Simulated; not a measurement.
# 6 SH2 + 6 CS2 in a periodic box: molecular dynamics

Purpose: to see how the packed molecules move, order and perhaps react. The start is relaxed first. Runs: 210 steps of 0.75 fs under a Langevin thermostat at 300 K; 230 steps of 0.5 fs under a Langevin thermostat and barostat at 300 K and 10 GPa. The molecules were packed at random to 1.43 g/cm³.

All numbers below are computed with an electronic-structure code (DFT PBE+D3(BJ), plane waves, PAW, scalar-relativistic, no spin polarisation).

## Step 1: Starting point

The cell holds 36 atoms (C6H12S18): a = 9.158 Å, b = 9.158 Å, c = 9.158 Å, α = 90.00°, β = 90.00°, γ = 90.00°.

Its coordinates follow in the input file.

## Step 2: Preparing the start

input.yaml

```yaml
crystal:
  lattice:
    - [9.157714, 0.0, 0.0]
    - [0.0, 9.157714, 0.0]
    - [0.0, 0.0, 9.157714]
  atoms:
    - { symbol: S, position: [0.2281982, 0.3969885, 0.5826442] }
    - { symbol: H, position: [0.1496387, 0.4042384, 0.4594792] }
    - { symbol: H, position: [0.2809788, 0.2642377, 0.5512562] }
    - { symbol: S, position: [0.0544651, -0.0245711, 0.3859343] }
    - { symbol: H, position: [0.0020317, -0.0114071, 0.2500255] }
    - { symbol: H, position: [0.1253484, 0.103239, 0.3801127] }
    - { symbol: S, position: [0.8783086, 0.6605148, 0.2460728] }
    - { symbol: H, position: [0.8683935, 0.734486, 0.1202804] }
    - { symbol: H, position: [0.9174315, 0.5361613, 0.179745] }
    - { symbol: S, position: [0.9533247, 0.2953871, 0.807282] }
    - { symbol: H, position: [1.0304515, 0.4175019, 0.8303733] }
    - { symbol: H, position: [0.8247763, 0.3640778, 0.8195563] }
    - { symbol: S, position: [0.5012116, 0.3733172, 1.0197116] }
    - { symbol: H, position: [0.5286814, 0.5150221, 0.9960705] }
    - { symbol: H, position: [0.5666101, 0.3312029, 0.895844] }
    - { symbol: S, position: [0.4441526, 0.9188754, 0.6656196] }
    - { symbol: H, position: [0.3351575, 0.9995068, 0.6107341] }
    - { symbol: H, position: [0.5211794, 1.0359989, 0.7073657] }
    - { symbol: S, position: [0.503399, 0.7753587, 0.99051] }
    - { symbol: C, position: [0.627254, 0.7288924, 0.8829883] }
    - { symbol: S, position: [0.7511089, 0.682426, 0.7754666] }
    - { symbol: S, position: [0.7676098, 0.1936386, 0.4270029] }
    - { symbol: C, position: [0.6475614, 0.1066871, 0.3428132] }
    - { symbol: S, position: [0.5275131, 0.0197356, 0.2586235] }
    - { symbol: S, position: [0.3101762, 0.6973485, 0.4439707] }
    - { symbol: C, position: [0.2609264, 0.5947831, 0.3170264] }
    - { symbol: S, position: [0.2116765, 0.4922177, 0.190082] }
    - { symbol: S, position: [0.7036594, 0.8220239, 0.4087304] }
    - { symbol: C, position: [0.6687441, 0.655366, 0.4168643] }
    - { symbol: S, position: [0.6338288, 0.4887082, 0.4249982] }
    - { symbol: S, position: [-0.073664, -0.0627714, 0.9718776] }
    - { symbol: C, position: [0.0737724, 0.0114715, 0.9293268] }
    - { symbol: S, position: [0.2212088, 0.0857143, 0.886776] }
    - { symbol: S, position: [0.1819715, 0.7271766, 0.8417953] }
    - { symbol: C, position: [0.09632, 0.67129, 0.7054114] }
    - { symbol: S, position: [0.0106685, 0.6154033, 0.5690274] }
basis:
  ecutwfc: 420.0
kpoints:
  mp_grid: { grid: [1, 1, 1] }
hamiltonian:
  xc: pbe
  dispersion: d3bj
scf:
  occupations: { method: fermi_dirac, width: 0.05 }
  lower_state_search: "off"
relax:
  f_tol: 0.3
  max_steps: 15
  adjacent_minimum: "off"
```

Launch:

```
$ dft run input.yaml --threads 1 --pin off --max-ram 3072MiB --backend cpu --events-out ev --progress --plain --runs-dir out
```

Log (excerpt; [...] marks lines left out):

```text
Warning: RAYON_NUM_THREADS=1 ignored (pool sized by the plan → 1); use --threads N
[...]
Pseudopotentials: kind: paw
Pseudopotential: S, paw, valence charge 6, recommended cutoff 420 eV (normal), S.paw
Pseudopotential: H, paw, valence charge 1, recommended cutoff 420 eV (normal), H.paw
Pseudopotential: C, paw, valence charge 4, recommended cutoff 420 eV (normal), C.paw
Functional definition: PBE
[...]
Crystal: 36 atoms, lattice volume = 768.000 Å³
Basis set: ecut = 420 eV, 15155 PW (Γ), exchange–correlation on 128×128×128 points (8 copies of the dense FFT grid, shifted against one another)
Bands: 108, of which v1, the nominal top of the filled ones, is band 72 counted from 1 (71 counted from 0)
Symmetry: 1 space group operations
Space group: P1 (ITA 1), of the structure as read, at distance tolerance 9.2e-5 Å
k-points: 1
[...]
SCF iter   1: F=—  HF=-17928.943432 eV  |F-HF|=—  |Δ(HF+E_count)|=         —  Δρ=3.61e-3  dr2=1.56e-1  ethr=1.77e-3  ⟨swp⟩=6.0  Hψ=487  notcnv=0  defer=13
[...]
relax step   1: F+E_penalty+E_count = -17928.86419838 eV  Δ(F+E_penalty+E_count) = +0.000e0 eV  max|allowed force component| = 1.688e0 eV/Å  Δτ_max = 0.0000 Å  (6 SCF iters, dr2 threshold 1.00e-4 eV, accepted)
[...]
relax step   6: F+E_penalty+E_count = -17932.69218471 eV  Δ(F+E_penalty+E_count) = -3.230e-1 eV  max|allowed force component| = 8.458e-1 eV/Å  Δτ_max = 0.2000 Å  (7 SCF iters, dr2 threshold 1.00e-4 eV, accepted)
[...]
relax step   7: F+E_penalty+E_count = -17932.93522542 eV  Δ(F+E_penalty+E_count) = -2.430e-1 eV  max|allowed force component| = 8.782e-1 eV/Å  Δτ_max = 0.1959 Å  (7 SCF iters, dr2 threshold 1.00e-4 eV, accepted)
```

## Step 3: The log goes on: start relaxed

The log, continued:

```text
preconditioner: auto → Resta (q_TF=auto, 2.064 Å⁻¹)  ε∞=3.1  [insulator: Δε(μ)=2.534 eV  Ē_g=11.026 eV  σ=0.050 eV  W_gap=1.00  n_scr=122 (ndim 8)  ℏωp=16.1 eV  f_vac=0.096  D(μ)=0.00/eV (n_scr^D=0)  ε∞_Penn≈3.1]
relax step   8: F+E_penalty+E_count = -17933.10018984 eV  Δ(F+E_penalty+E_count) = -1.650e-1 eV  max|allowed force component| = 5.273e-1 eV/Å  Δτ_max = 0.2000 Å  (6 SCF iters, dr2 threshold 1.00e-4 eV, accepted)
eigensolver tolerance schedule calibrated: the retry pair's looser diagonalisation under-reported the residual by θ = 0.08 (0.10/decade); ethr = c·dr2/N_el runs at the constant in force after the calibration composes with the one it found (an armed cap, an earlier calibration), c = 9.3e-2
preconditioner: auto → Resta (q_TF=auto, 2.064 Å⁻¹)  ε∞=3.1  [insulator: Δε(μ)=2.565 eV  Ē_g=11.034 eV  σ=0.050 eV  W_gap=1.00  n_scr=122 (ndim 8)  ℏωp=16.1 eV  f_vac=0.093  D(μ)=0.00/eV (n_scr^D=0)  ε∞_Penn≈3.1]
relax step   9: F+E_penalty+E_count = -17933.22646080 eV  Δ(F+E_penalty+E_count) = -1.263e-1 eV  max|allowed force component| = 3.008e-1 eV/Å  Δτ_max = 0.2000 Å  (6 SCF iters, dr2 threshold 1.00e-4 eV, accepted)
preconditioner: auto → Resta (q_TF=auto, 2.064 Å⁻¹)  ε∞=3.1  [insulator: Δε(μ)=2.555 eV  Ē_g=11.026 eV  σ=0.050 eV  W_gap=1.00  n_scr=122 (ndim 8)  ℏωp=16.1 eV  f_vac=0.089  D(μ)=0.00/eV (n_scr^D=0)  ε∞_Penn≈3.1]
relax step  10: F+E_penalty+E_count = -17933.31221253 eV  Δ(F+E_penalty+E_count) = -8.575e-2 eV  max|allowed force component| = 6.733e-1 eV/Å  Δτ_max = 0.1942 Å  (10 SCF iters, accepted)
eigensolver tolerance schedule calibrated: the retry pair's looser diagonalisation under-reported the residual by θ = 0.07 (0.10/decade); ethr = c·dr2/N_el runs at the constant in force after the calibration composes with the one it found (an armed cap, an earlier calibration), c = 9.2e-2
preconditioner: auto → Resta (q_TF=auto, 2.064 Å⁻¹)  ε∞=3.1  [insulator: Δε(μ)=2.526 eV  Ē_g=11.019 eV  σ=0.050 eV  W_gap=1.00  n_scr=122 (ndim 8)  ℏωp=16.1 eV  f_vac=0.085  D(μ)=0.00/eV (n_scr^D=0)  ε∞_Penn≈3.1]
relax step  11: F+E_penalty+E_count = -17933.33423611 eV  Δ(F+E_penalty+E_count) = -2.202e-2 eV  max|allowed force component| = 6.976e-1 eV/Å  Δτ_max = 0.1958 Å  (6 SCF iters, dr2 threshold 1.00e-4 eV, accepted)
preconditioner: auto → Resta (q_TF=auto, 2.064 Å⁻¹)  ε∞=3.1  [insulator: Δε(μ)=2.503 eV  Ē_g=11.020 eV  σ=0.050 eV  W_gap=1.00  n_scr=122 (ndim 8)  ℏωp=16.1 eV  f_vac=0.081  D(μ)=0.00/eV (n_scr^D=0)  ε∞_Penn≈3.1]
relax step  12: F+E_penalty+E_count = -17933.40885588 eV  Δ(F+E_penalty+E_count) = -7.462e-2 eV  max|allowed force component| = 7.714e-1 eV/Å  Δτ_max = 0.1950 Å  (6 SCF iters, dr2 threshold 1.00e-4 eV, accepted)
preconditioner: auto → Resta (q_TF=auto, 2.064 Å⁻¹)  ε∞=3.1  [insulator: Δε(μ)=2.510 eV  Ē_g=11.059 eV  σ=0.050 eV  W_gap=1.00  n_scr=122 (ndim 8)  ℏωp=16.1 eV  f_vac=0.078  D(μ)=0.00/eV (n_scr^D=0)  ε∞_Penn≈3.1]
relax step  13: F+E_penalty+E_count = -17933.50777183 eV  Δ(F+E_penalty+E_count) = -9.892e-2 eV  max|allowed force component| = 2.484e-1 eV/Å  Δτ_max = 0.2000 Å  (6 SCF iters, dr2 threshold 1.00e-4 eV, accepted)
preconditioner: auto → Resta (q_TF=auto, 2.064 Å⁻¹)  ε∞=3.1  [insulator: Δε(μ)=2.492 eV  Ē_g=11.052 eV  σ=0.050 eV  W_gap=1.00  n_scr=122 (ndim 8)  ℏωp=16.1 eV  f_vac=0.078  D(μ)=0.00/eV (n_scr^D=0)  ε∞_Penn≈3.1]
relax step  14: F+E_penalty+E_count = -17933.50781102 eV  Δ(F+E_penalty+E_count) = -3.919e-5 eV  max|allowed force component| = 2.470e-1 eV/Å  Δτ_max = 0.0000 Å  (5 SCF iters, accepted)
Free energy (F): -17933.507811 eV
Harris-Foulkes:  -17933.507811 eV  (|F-HF|=2.57e-8)
Internal energy: -17933.507811 eV  (E = F + TS)
E sigma→0 (E₀):  -17933.507811 eV
Fermi energy:    1.532289 eV
--- Per-component energies (eV) ---
  E_band       = -808.808750
  E_kinetic    = 2578.656842
  E_local      = -5320.043547  (includes V_loc(G=0)·N_el)
  E_nonlocal   = 706.708793
  E_hartree    = 1696.432255
  E_xc         = -2116.456823
  E_vxc        = -2030.718332  (∫ρ·V_xc dr)
  E_paw        = -11407.003182  (= ΣΔE_a)
  E_vpaw       = -136.263155  (= ΣTr[D̂ρ^β])
  E_aug_tail   = -0.014116  (compensation charges beyond the density's cutoff)
  E_ewald      = -4067.549638
  E_disp       = -4.238395  (pairwise vdW)
  E_smearing   = -0.000000  (= −TS)
  E_closure    = 0.000000  (closes the sum)
  Σ components = -17933.507811   (vs F -17933.507811, Δ=0.00e0)
--- Forces (eV/Å), atoms counted from 1 ---
  atom   1  S     -0.01070237     0.01575654    -0.05404149
  atom   2  H      0.02505020    -0.01266055     0.06380787
  atom   3  H     -0.02724362     0.00535430     0.01006567
  atom   4  S     -0.02106065    -0.02819318    -0.04794053
  atom   5  H      0.02731987     0.06636042     0.04468058
  atom   6  H     -0.01610963    -0.00929119    -0.00053233
  atom   7  S      0.03865134     0.07703023    -0.05851074
  atom   8  H     -0.03878074    -0.15081145     0.04867976
  atom   9  H     -0.00926567     0.01994699     0.00915943
  atom  10  S      0.00428999     0.20490348    -0.00087119
  atom  11  H     -0.09563641    -0.13629827     0.03487901
  atom  12  H      0.06228740    -0.08378369    -0.05065086
  atom  13  S      0.02075057     0.02633243    -0.12531858
  atom  14  H      0.01367925    -0.02653570     0.00293657
  atom  15  H     -0.03005760    -0.01792544     0.11733571
  atom  16  S      0.08187231     0.11961545    -0.03379655
  atom  17  H      0.02666747    -0.02387252    -0.00229486
[...]
  atom  18  H     -0.07230632    -0.09650344     0.04205203
  atom  19  S      0.04170653     0.00667731    -0.04072373
  atom  20  C      0.01987348    -0.03757326    -0.01540463
  atom  21  S     -0.07358575     0.01566274     0.05955807
  atom  22  S     -0.02411948    -0.04066440    -0.06705603
  atom  23  C      0.04365537    -0.00161172    -0.00353861
  atom  24  S      0.02473905     0.00623539     0.04712640
  atom  25  S     -0.01475540    -0.12288279    -0.06192021
  atom  26  C      0.01744786    -0.12540031     0.01363453
  atom  27  S     -0.04025428     0.24696849     0.07010582
  atom  28  S     -0.04930304    -0.03183051     0.04951233
  atom  29  C      0.02208027    -0.01727744    -0.02293375
  atom  30  S      0.02631669     0.10753702    -0.01437128
  atom  31  S      0.01058952     0.00889816    -0.02914917
  atom  32  C     -0.00464795     0.01850170     0.00615653
  atom  33  S     -0.01717884    -0.00010130    -0.00635856
  atom  34  S     -0.04081628     0.00076940    -0.17116661
  atom  35  C     -0.00287774     0.01597183     0.10163387
  atom  36  S      0.08172431     0.00075697     0.08527209
  max |Σ_I F_I| component: 6.17e-5 eV/Å
--- Relaxed structure (14 steps of the walk, 14 accepted, 0 SCFs on fresh bases) ---
  F+E_penalty+E_count = -17933.50781102 eV   max|allowed force component| = 2.470e-1 eV/Å
  atoms:
    - { symbol: S, position: [0.28104077976227976, 0.3672975933937336, 0.620775679311559] }
    - { symbol: H, position: [0.23498408019098205, 0.4211885201836486, 0.4908868264331983] }
    - { symbol: H, position: [0.3447569717316853, 0.2518649243692222, 0.554044139610546] }
    - { symbol: S, position: [0.0732755421504122, 0.10145871416136322, 0.43821485794596765] }
    - { symbol: H, position: [0.02517718163187997, 0.020925960014991567, 0.3230450449396245] }
    - { symbol: H, position: [0.085613562904336, 0.22215884170823658, 0.35382102056046405] }
    - { symbol: S, position: [0.8741226766590687, 0.4869088642931064, 0.18560453814703512] }
    - { symbol: H, position: [0.9254158335014975, 0.6158180278922997, 0.13325540070818853] }
    - { symbol: H, position: [0.9243675405432246, 0.4137109948840842, 0.06649916283059043] }
    - { symbol: S, position: [0.9283475574272142, 0.31530589683996385, 0.7904954568651391] }
    - { symbol: H, position: [0.9848673424223012, 0.44033022683797346, 0.7348206117330033] }
    - { symbol: H, position: [0.8042190096994865, 0.3829054097437743, 0.8369887068320454] }
    - { symbol: S, position: [0.5411137579068513, 0.2992330069390758, 0.9124929626038314] }
    - { symbol: H, position: [0.4868231291270959, 0.4355616652681424, 0.8950395549053208] }
    - { symbol: H, position: [0.5558202212083901, 0.28148955498968964, 0.7658071640412561] }
    - { symbol: S, position: [0.41461516104513857, 0.9122243812943747, 0.6648546791525909] }
    - { symbol: H, position: [0.31526898272540116, 0.9885329330815428, 0.5857495936755817] }
    - { symbol: H, position: [0.5272483077811337, 0.9929912055270897, 0.612048823772808] }
    - { symbol: S, position: [0.5254710456811543, 0.7543081379773772, 1.0598937475322738] }
    - { symbol: C, position: [0.6428382348331431, 0.7359930596788009, 0.9378661808203408] }
    - { symbol: S, position: [0.7627895908283898, 0.7183873560893591, 0.8180586257497965] }
    - { symbol: S, position: [0.706619630031643, 0.1999570004658562, 0.48459214372488607] }
    - { symbol: C, position: [0.5802440440347196, 0.15139046041461926, 0.37993382146456345] }
    - { symbol: S, position: [0.45317749192477413, 0.10049708089795127, 0.2780499158141806] }
    - { symbol: S, position: [0.23774858454699752, 0.7370792469089663, 0.3050213730774572] }
    - { symbol: C, position: [0.26324662006763283, 0.5800437705787196, 0.24355069339296212] }
    - { symbol: S, position: [0.2900241714493468, 0.42318337924952404, 0.18138963786949647] }
    - { symbol: S, position: [0.7656614522056895, 0.8237589773131411, 0.3936017649528563] }
    - { symbol: C, position: [0.6717399704256003, 0.6876085633332287, 0.43709239863688804] }
    - { symbol: S, position: [0.5773825026524874, 0.5536458426282487, 0.4824615293041598] }
    - { symbol: S, position: [-0.10551043097996265, 0.006575662348430193, 1.0664152527294508] }
    - { symbol: C, position: [0.05546126191838721, 0.03765887120331361, 1.017642294976579] }
    - { symbol: S, position: [0.2146113045014441, 0.06894618657118097, 0.9666478547904245] }
    - { symbol: S, position: [0.1879302067942191, 0.6681327861385271, 0.9128112386350691] }
    - { symbol: C, position: [0.12203541038333926, 0.6978196616343719, 0.758510954979416] }
    - { symbol: S, position: [0.055525670282614785, 0.7253549351460695, 0.6034147474804459] }
```

Run time: 62 s. Hardware: 1 thread of Intel Xeon Platinum 8488C (Sapphire Rapids), shared host; peak memory 0.69 GiB.

Relaxation path:

```
step  energy from step 1 (eV/cell)  largest force component (eV/Å)
   1                        0.0000                          1.6884
   2                       -1.6522                          0.6547
   3                       -2.4588                          0.6392
   4                       -3.0577                          0.6063
   5                       -3.5050                          0.7791
   6                       -3.8280                          0.8458
   7                       -4.0710                          0.8782
   8                       -4.2360                          0.5273
   9                       -4.3623                          0.3008
  10                       -4.4480                          0.6733
  11                       -4.4700                          0.6976
  12                       -4.5447                          0.7714
  13                       -4.6436                          0.2484
  14                       -4.6436                          0.2470
```

Step 1 is the start. Step 14 solves the same geometry again.

The atom that moved most is S7, by 1.68 Å.

## Step 4: Run 1

210 steps of 0.75 fs under a Langevin thermostat at 300 K, from the relaxed start.

input.yaml

```yaml
crystal:
  lattice:
    - [9.157714, 0.0, 0.0]
    - [0.0, 9.157714, 0.0]
    - [0.0, 0.0, 9.157714]
  atoms:
    - { symbol: S, position: [0.28104078, 0.36729759, 0.62077568] }
    - { symbol: H, position: [0.23498408, 0.42118852, 0.49088683] }
    - { symbol: H, position: [0.34475697, 0.25186492, 0.55404414] }
    - { symbol: S, position: [0.07327554, 0.10145871, 0.43821486] }
    - { symbol: H, position: [0.02517718, 0.02092596, 0.32304504] }
    - { symbol: H, position: [0.08561356, 0.22215884, 0.35382102] }
    - { symbol: S, position: [0.87412268, 0.48690886, 0.18560454] }
    - { symbol: H, position: [0.92541583, 0.61581803, 0.1332554] }
    - { symbol: H, position: [0.92436754, 0.41371099, 0.06649916] }
    - { symbol: S, position: [0.92834756, 0.3153059, 0.79049546] }
    - { symbol: H, position: [0.98486734, 0.44033023, 0.73482061] }
    - { symbol: H, position: [0.80421901, 0.38290541, 0.83698871] }
    - { symbol: S, position: [0.54111376, 0.29923301, 0.91249296] }
    - { symbol: H, position: [0.48682313, 0.43556167, 0.89503955] }
    - { symbol: H, position: [0.55582022, 0.28148955, 0.76580716] }
    - { symbol: S, position: [0.41461516, 0.91222438, 0.66485468] }
    - { symbol: H, position: [0.31526898, 0.98853293, 0.58574959] }
    - { symbol: H, position: [0.52724831, 0.99299121, 0.61204882] }
    - { symbol: S, position: [0.52547105, 0.75430814, 1.05989375] }
    - { symbol: C, position: [0.64283823, 0.73599306, 0.93786618] }
    - { symbol: S, position: [0.76278959, 0.71838736, 0.81805863] }
    - { symbol: S, position: [0.70661963, 0.199957, 0.48459214] }
    - { symbol: C, position: [0.58024404, 0.15139046, 0.37993382] }
    - { symbol: S, position: [0.45317749, 0.10049708, 0.27804992] }
    - { symbol: S, position: [0.23774858, 0.73707925, 0.30502137] }
    - { symbol: C, position: [0.26324662, 0.58004377, 0.24355069] }
    - { symbol: S, position: [0.29002417, 0.42318338, 0.18138964] }
    - { symbol: S, position: [0.76566145, 0.82375898, 0.39360176] }
    - { symbol: C, position: [0.67173997, 0.68760856, 0.4370924] }
    - { symbol: S, position: [0.5773825, 0.55364584, 0.48246153] }
    - { symbol: S, position: [-0.10551043, 0.00657566, 1.06641525] }
    - { symbol: C, position: [0.05546126, 0.03765887, 1.01764229] }
    - { symbol: S, position: [0.2146113, 0.06894619, 0.96664785] }
    - { symbol: S, position: [0.18793021, 0.66813279, 0.91281124] }
    - { symbol: C, position: [0.12203541, 0.69781966, 0.75851095] }
    - { symbol: S, position: [0.05552567, 0.72535494, 0.60341475] }
basis:
  ecutwfc: 420.0
kpoints:
  mp_grid: { grid: [1, 1, 1] }
hamiltonian:
  xc: pbe
  dispersion: d3bj
scf:
  occupations: { method: fermi_dirac, width: 0.05 }
  lower_state_search: "off"
md:
  timestep: 0.75
  n_steps: 210
  ensemble: nvt_langevin
  temperature: 300.0
  initial_velocities: maxwell_boltzmann
  seed: 77671
  friction: 0.02
```

Launch:

```
$ dft run input.yaml --threads 1 --pin off --max-ram 3072MiB --backend cpu --events-out ev --progress --plain --runs-dir out
```

Log (excerpt; [...] marks lines left out):

```text
Warning: md: disabling space-group detection — thermal motion breaks the input geometry's symmetry, so no spatial operation reduces the k-mesh or symmetrises the density; time reversal is kept, so that k and −k are solved as one point where they differ and the mesh holds both, and exact [...]
Warning: RAYON_NUM_THREADS=1 ignored (pool sized by the plan → 1); use --threads N
[...]
Pseudopotentials: kind: paw
Pseudopotential: S, paw, valence charge 6, recommended cutoff 420 eV (normal), S.paw
Pseudopotential: H, paw, valence charge 1, recommended cutoff 420 eV (normal), H.paw
[...]
md step     2: t =     1.50 fs  T =   277.7 K  F+E_penalty+E_count = -17933.37478652 eV  E_kin = 1.292143 eV  (9 SCF iters, 3 dispersion substeps)
[...]
md step     4: t =     3.00 fs  T =   233.4 K  F+E_penalty+E_count = -17933.17977491 eV  E_kin = 1.086037 eV  (9 SCF iters, 3 dispersion substeps)
[...]
md step     6: t =     4.50 fs  T =   244.3 K  F+E_penalty+E_count = -17933.14466236 eV  E_kin = 1.136681 eV  (6 SCF iters, 3 dispersion substeps)
md step     7: t =     5.25 fs  T =   253.5 K  F+E_penalty+E_count = -17933.16162751 eV  E_kin = 1.179585 eV  (7 SCF iters, 3 dispersion substeps)
md step     8: t =     6.00 fs  T =   267.5 K  F+E_penalty+E_count = -17933.16992879 eV  E_kin = 1.244991 eV  (7 SCF iters, 3 dispersion substeps)
```

## Step 5: The log goes on: dynamics from the start

The log, continued (excerpt; [...] marks lines left out):

```text
md step     9: t =     6.75 fs  T =   274.9 K  F+E_penalty+E_count = -17933.14286564 eV  E_kin = 1.279095 eV  (6 SCF iters, 3 dispersion substeps)
[...]
md step    24: t =    18.00 fs  T =   228.5 K  F+E_penalty+E_count = -17932.89611594 eV  E_kin = 1.063460 eV  (7 SCF iters, 3 dispersion substeps)
[...]
  atom   3  H     -0.19066538     0.00289864    -0.21241157
  atom   4  S     -1.52053810    -0.40481689     0.53498970
  atom   5  H     -0.16841023     0.06590906     0.05331305
  atom   6  H      1.83830362     0.29242397    -0.71426519
  atom   7  S      0.20791665     0.06581756    -0.54999589
  atom   8  H     -0.14247355     0.09064509     0.18865024
[...]
--- MD trajectory: 210 steps, t = 0.0 → 157.5 fs ---
  final state: T = 265.6 K   F+E_penalty+E_count = -17932.62633166 eV   E_kin = 1.235733 eV
```

Run time: 13 min. Hardware: 1 thread of Intel Xeon Platinum 8488C (Sapphire Rapids), shared host; peak memory 0.72 GiB.

(Part 1 of 3 ends here.)
